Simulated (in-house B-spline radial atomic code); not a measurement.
# Rg⁴⁺: excited configurations in jj coupling, part 2 of 2

Aim: the energies of several excited configurations of Rg⁴⁺ above a reference configuration, each from its own self-consistent run.

Calculated with an in-house B-spline radial atomic code; Dirac-Coulomb Hartree-Fock. Aim: the energies of several excited configurations of Rg⁴⁺ above a reference configuration, each from its own self-consistent run.

**5. Configuration 1s2 2s2 2p6 3s2 3p6 3d10 4s2 4p6 4d10 4f14 5s2 5p6 5d10 5f14 6s2 6p6 6d+4 6g+1 7s2**

Settings of the run:

```ini
Z = 111
electrons = 107.0
configuration = 1s2 2s2 2p6 3s2 3p6 3d10 4s2 4p6 4d10 4f14 5s2 5p6 5d10 5f14 6s2 6p6 6d+4 6g+1 7s2
hamiltonian = dirac
method = hf
spin_polarised = False
nucleus = fermi
rms_radius = 6.0522139476378785
mass_number = 282
atomic_mass = 282.169343
speed_of_light = 137.035999084
```

Results of the run:

```text
{
  "status": "converged",
  "scf [iteration, energy, orbital gradient]": [
    [1, -46153.5965746, 3.84],
    [2, -46164.0555143, 0.304],
    [3, -46164.5993131, 0.124],
    [4, -46164.6633501, 0.0498],
    [5, -46164.6733333, 0.0106],
    [6, -46164.673971, 0.000599],
    [7, -46164.6739744, 9.3e-05],
    [8, -46164.6739745, 4.11e-05],
    [9, -46164.6739746, 2.44e-06],
    [10, -46164.6739746, 2.86e-07]
  ],
  "energy [hartree]": {"total": -46164.6739746, "kinetic": 65141.7805626, "nuclear": -126929.20137, "coulomb": 16283.396337, "exact_exchange": -660.649503709},
  "breit [hartree]": {"gaunt": 85.57738, "retardation": -8.684327, "frequency_dependence": -2.450897},
  "qed [hartree]": {"uehling": -28.96684, "wichmann_kroll": 1.821092},
  "recoil [hartree]": 0.04386179,
  "orbitals [hartree, bohr; first row names the columns]": [
    ["name", "occ", "eps", "<r>"],
    ["1s1/2", 2.0, -6902.8107, 0.0099944],
    ["2s1/2", 2.0, -1406.3883, 0.040983],
    ["2p1/2", 2.0, -1367.3344, 0.031927],
    ["2p3/2", 4.0, -988.62666, 0.045101],
    ["3s1/2", 2.0, -381.31187, 0.10847],
    ["3p1/2", 2.0, -362.67875, 0.10045],
    ["3p3/2", 4.0, -270.69443, 0.12384],
    ["3d3/2", 4.0, -242.00311, 0.10575],
    ["3d5/2", 6.0, -226.1919, 0.11214],
    ["4s1/2", 2.0, -111.88765, 0.23299],
    ["4p1/2", 2.0, -102.81753, 0.2287],
    ["4p3/2", 4.0, -76.48669, 0.27069],
    ["4d3/2", 4.0, -62.421192, 0.26245],
    ["4d5/2", 6.0, -58.113624, 0.27379],
    ["4f5/2", 6.0, -39.678812, 0.25334],
    ["4f7/2", 8.0, -38.432274, 0.25864],
    ["5s1/2", 2.0, -31.149307, 0.46497],
    ["5p1/2", 2.0, -27.053098, 0.47375],
    ["5p3/2", 4.0, -19.670781, 0.55566],
    ["5d3/2", 4.0, -13.637814, 0.59074],
    ["5d5/2", 6.0, -12.580911, 0.61549],
    ["5f5/2", 6.0, -5.3779567, 0.71435],
    ["5f7/2", 8.0, -5.1708904, 0.73403],
    ["6s1/2", 2.0, -7.6903476, 0.95205],
    ["6p1/2", 2.0, -6.0653668, 1.0089],
    ["6p3/2", 4.0, -4.5074033, 1.2246],
    ["6d5/2", 4.0, -2.5206638, 1.5523],
    ["6g9/2", 1.0, -0.35493596, 8.4229],
    ["7s1/2", 2.0, -2.2191058, 2.0467]
  ],
  "sum_r [bohr^k]": {"-1": 1144.316, "1": 58.50336, "2": 129.7257},
  "energy_minus_base [hartree]": 2.26545887
}
```

It took 1.3 s on 1 thread, shared host.

**6. Configuration 1s2 2s2 2p6 3s2 3p6 3d10 4s2 4p6 4d10 4f14 5s2 5p6 5d10 5f-6 5f+7 6s2 6p6 6d-2 6d+3 7s2 10p+1**

Settings of the run:

```ini
Z = 111
electrons = 107.0
configuration = 1s2 2s2 2p6 3s2 3p6 3d10 4s2 4p6 4d10 4f14 5s2 5p6 5d10 5f-6 5f+7 6s2 6p6 6d-2 6d+3 7s2 10p+1
hamiltonian = dirac
method = hf
spin_polarised = False
nucleus = fermi
rms_radius = 6.0522139476378785
mass_number = 282
atomic_mass = 282.169343
speed_of_light = 137.035999084
```

Results of the run:

```text
{
  "status": "converged",
  "scf [iteration, energy, orbital gradient]": [
    [1, -46150.0158756, 3.84],
    [2, -46161.6419977, 0.288],
    [3, -46162.3813576, 0.124],
    [4, -46162.4693302, 0.0506],
    [5, -46162.4822624, 0.0111],
    [6, -46162.483244, 0.00101],
    [7, -46162.4832554, 0.000483],
    [8, -46162.4832597, 5.28e-05],
    [9, -46162.4832597, 2.28e-06],
    [10, -46162.4832597, 3.27e-07]
  ],
  "energy [hartree]": {"total": -46162.4832597, "kinetic": 65141.6982868, "nuclear": -126893.472189, "coulomb": 16248.2000292, "exact_exchange": -658.909387212},
  "breit [hartree]": {"gaunt": 85.59247, "retardation": -8.685999, "frequency_dependence": -2.451206},
  "qed [hartree]": {"uehling": -28.96753, "wichmann_kroll": 1.821134},
  "recoil [hartree]": 0.0438656,
  "orbitals [hartree, bohr; first row names the columns]": [
    ["name", "occ", "eps", "<r>"],
    ["1s1/2", 2.0, -6903.1396, 0.0099944],
    ["2s1/2", 2.0, -1406.7401, 0.040983],
    ["2p1/2", 2.0, -1367.6831, 0.031927],
    ["2p3/2", 4.0, -988.97942, 0.045101],
    ["3s1/2", 2.0, -381.69813, 0.10847],
    ["3p1/2", 2.0, -363.06669, 0.10045],
    ["3p3/2", 4.0, -271.07795, 0.12384],
    ["3d3/2", 4.0, -242.39783, 0.10575],
    ["3d5/2", 6.0, -226.56805, 0.11215],
    ["4s1/2", 2.0, -112.26881, 0.23297],
    ["4p1/2", 2.0, -103.20451, 0.22868],
    ["4p3/2", 4.0, -76.86109, 0.27066],
    ["4d3/2", 4.0, -62.807367, 0.26239],
    ["4d5/2", 6.0, -58.483722, 0.27374],
    ["4f5/2", 6.0, -40.064917, 0.25328],
    ["4f7/2", 8.0, -38.798236, 0.25884],
    ["5s1/2", 2.0, -31.500876, 0.4645],
    ["5p1/2", 2.0, -27.424117, 0.47313],
    ["5p3/2", 4.0, -19.977245, 0.55449],
    ["5d3/2", 4.0, -13.980224, 0.58854],
    ["5d5/2", 6.0, -12.836303, 0.6132],
    ["5f5/2", 6.0, -5.6754838, 0.70897],
    ["5f7/2", 7.0, -5.4326623, 0.72478],
    ["6s1/2", 2.0, -7.9013988, 0.94609],
    ["6p1/2", 2.0, -6.3291387, 1.0057],
    ["6p3/2", 4.0, -4.6293238, 1.2103],
    ["6d3/2", 2.0, -2.7632593, 1.4539],
    ["6d5/2", 3.0, -2.6075112, 1.5294],
    ["7s1/2", 2.0, -2.2869981, 2.0238],
    ["10p3/2", 1.0, -0.32943958, 11.29]
  ],
  "sum_r [bohr^k]": {"-1": 1143.995, "1": 61.67553, "2": 191.1246},
  "energy_minus_base [hartree]": 4.45617369
}
```

Run time: 1.3 s. Hardware: 1 thread, shared host.

**7. Configuration 1s2 2s2 2p6 3s2 3p6 3d10 4s2 4p6 4d10 4f14 5s2 5p6 5d-3 5d+6 5f14 6s2 6p6 6d+5 7s2 7f-1**

Settings of the run:

```ini
Z = 111
electrons = 107.0
configuration = 1s2 2s2 2p6 3s2 3p6 3d10 4s2 4p6 4d10 4f14 5s2 5p6 5d-3 5d+6 5f14 6s2 6p6 6d+5 7s2 7f-1
hamiltonian = dirac
method = hf
spin_polarised = False
nucleus = fermi
rms_radius = 6.0522139476378785
mass_number = 282
atomic_mass = 282.169343
speed_of_light = 137.035999084
```

Results of the run:

```text
{
  "status": "converged",
  "scf [iteration, energy, orbital gradient]": [
    [1, -46141.3284846, 3.83],
    [2, -46153.2188455, 0.285],
    [3, -46153.9496886, 0.125],
    [4, -46154.0330473, 0.051],
    [5, -46154.0460437, 0.0114],
    [6, -46154.0469345, 0.00107],
    [7, -46154.0469478, 0.000536],
    [8, -46154.0469528, 6.04e-05],
    [9, -46154.0469528, 2.78e-06],
    [10, -46154.0469528, 2.37e-07]
  ],
  "energy [hartree]": {"total": -46154.0469528, "kinetic": 65130.6527098, "nuclear": -126868.703803, "coulomb": 16242.5510151, "exact_exchange": -658.546874913},
  "breit [hartree]": {"gaunt": 85.55283, "retardation": -8.681775, "frequency_dependence": -2.451756},
  "qed [hartree]": {"uehling": -28.96859, "wichmann_kroll": 1.8212},
  "recoil [hartree]": 0.04388527,
  "orbitals [hartree, bohr; first row names the columns]": [
    ["name", "occ", "eps", "<r>"],
    ["1s1/2", 2.0, -6903.3722, 0.0099944],
    ["2s1/2", 2.0, -1406.9421, 0.040982],
    ["2p1/2", 2.0, -1367.8822, 0.031926],
    ["2p3/2", 4.0, -989.18359, 0.045099],
    ["3s1/2", 2.0, -381.81306, 0.10847],
    ["3p1/2", 2.0, -363.17978, 0.10044],
    ["3p3/2", 4.0, -271.19158, 0.12384],
    ["3d3/2", 4.0, -242.49041, 0.10575],
    ["3d5/2", 6.0, -226.69913, 0.11213],
    ["4s1/2", 2.0, -112.35173, 0.23296],
    ["4p1/2", 2.0, -103.26563, 0.2287],
    ["4p3/2", 4.0, -76.946726, 0.27062],
    ["4d3/2", 4.0, -62.849343, 0.26268],
    ["4d5/2", 6.0, -58.577306, 0.27368],
    ["4f5/2", 6.0, -40.129524, 0.25318],
    ["4f7/2", 8.0, -38.896362, 0.2585],
    ["5s1/2", 2.0, -31.513058, 0.46406],
    ["5p1/2", 2.0, -27.322673, 0.47238],
    ["5p3/2", 4.0, -20.003778, 0.55378],
    ["5d3/2", 3.0, -13.952619, 0.5875],
    ["5d5/2", 6.0, -12.906421, 0.6118],
    ["5f5/2", 6.0, -5.5728815, 0.70602],
    ["5f7/2", 8.0, -5.445009, 0.72262],
    ["6s1/2", 2.0, -7.8503964, 0.94384],
    ["6p1/2", 2.0, -6.184313, 0.99869],
    ["6p3/2", 4.0, -4.6144338, 1.2085],
    ["6d5/2", 5.0, -2.5430122, 1.5212],
    ["7s1/2", 2.0, -2.2054465, 2.0219],
    ["7f5/2", 1.0, -0.54271653, 5.71]
  ],
  "sum_r [bohr^k]": {"-1": 1143.771, "1": 56.25829, "2": 86.98404},
  "energy_minus_base [hartree]": 12.8924806
}
```

It took 1.3 s on 1 thread, shared host.

**8. All configurations in order**

The summary covers parts 1 to 2.

| net move | configuration | energy above the reference (eV) | largest <r> (bohr) |
| --- | --- | --- | --- |
| 6d5/2 → 5g7/2 | 1s2 2s2 2p6 3s2 3p6 3d10 4s2 4p6 4d10 4f14 5s2 5p6 5d10 5f14 5g-1 6s2 6p6 6d-4 7s2 | 43.041 | 5.28 |
| 4×6d3/2 → 3×6d5/2, 6g9/2 | 1s2 2s2 2p6 3s2 3p6 3d10 4s2 4p6 4d10 4f14 5s2 5p6 5d10 5f14 6s2 6p6 6d+4 6g+1 7s2 | 61.646 | 8.42 |
| 5f7/2, 2×6d3/2 → 10p3/2, 2×6d5/2 | 1s2 2s2 2p6 3s2 3p6 3d10 4s2 4p6 4d10 4f14 5s2 5p6 5d10 5f-6 5f+7 6s2 6p6 6d-2 6d+3 7s2 10p+1 | 121.26 | 11.3 |
| 5d5/2, 3×6d3/2 → 3×6d5/2, 9p1/2 | 1s2 2s2 2p6 3s2 3p6 3d10 4s2 4p6 4d10 4f14 5s2 5p6 5d-4 5d+5 5f14 6s2 6p6 6d-1 6d+4 7s2 9p-1 | 319.93 | 7.20 |
| 5d3/2, 4×6d3/2 → 4×6d5/2, 7f5/2 | 1s2 2s2 2p6 3s2 3p6 3d10 4s2 4p6 4d10 4f14 5s2 5p6 5d-3 5d+6 5f14 6s2 6p6 6d+5 7s2 7f-1 | 350.82 | 5.71 |
| 5d3/2, 4×6d3/2 → 4×6d5/2, 9g9/2 | 1s2 2s2 2p6 3s2 3p6 3d10 4s2 4p6 4d10 4f14 5s2 5p6 5d-3 5d+6 5f14 6s2 6p6 6d+5 7s2 9g+1 | 361.28 | 21.5 |

**Reading.** The lowest of them is 6d5/2 → 5g7/2 at 43.041 eV and the highest 5d3/2, 4×6d3/2 → 4×6d5/2, 9g9/2 at 361.28 eV. Koopmans' estimate of the ionisation threshold is 52.049 eV; 5 configurations exceed it by over 2 % and could autoionise. Two partly filled shells share a symmetry and can mix in the average, which may lower the energy, for: 5d5/2, 3×6d3/2 → 3×6d5/2, 9p1/2. These are averages over configurations, without correlation, not spectroscopic levels.
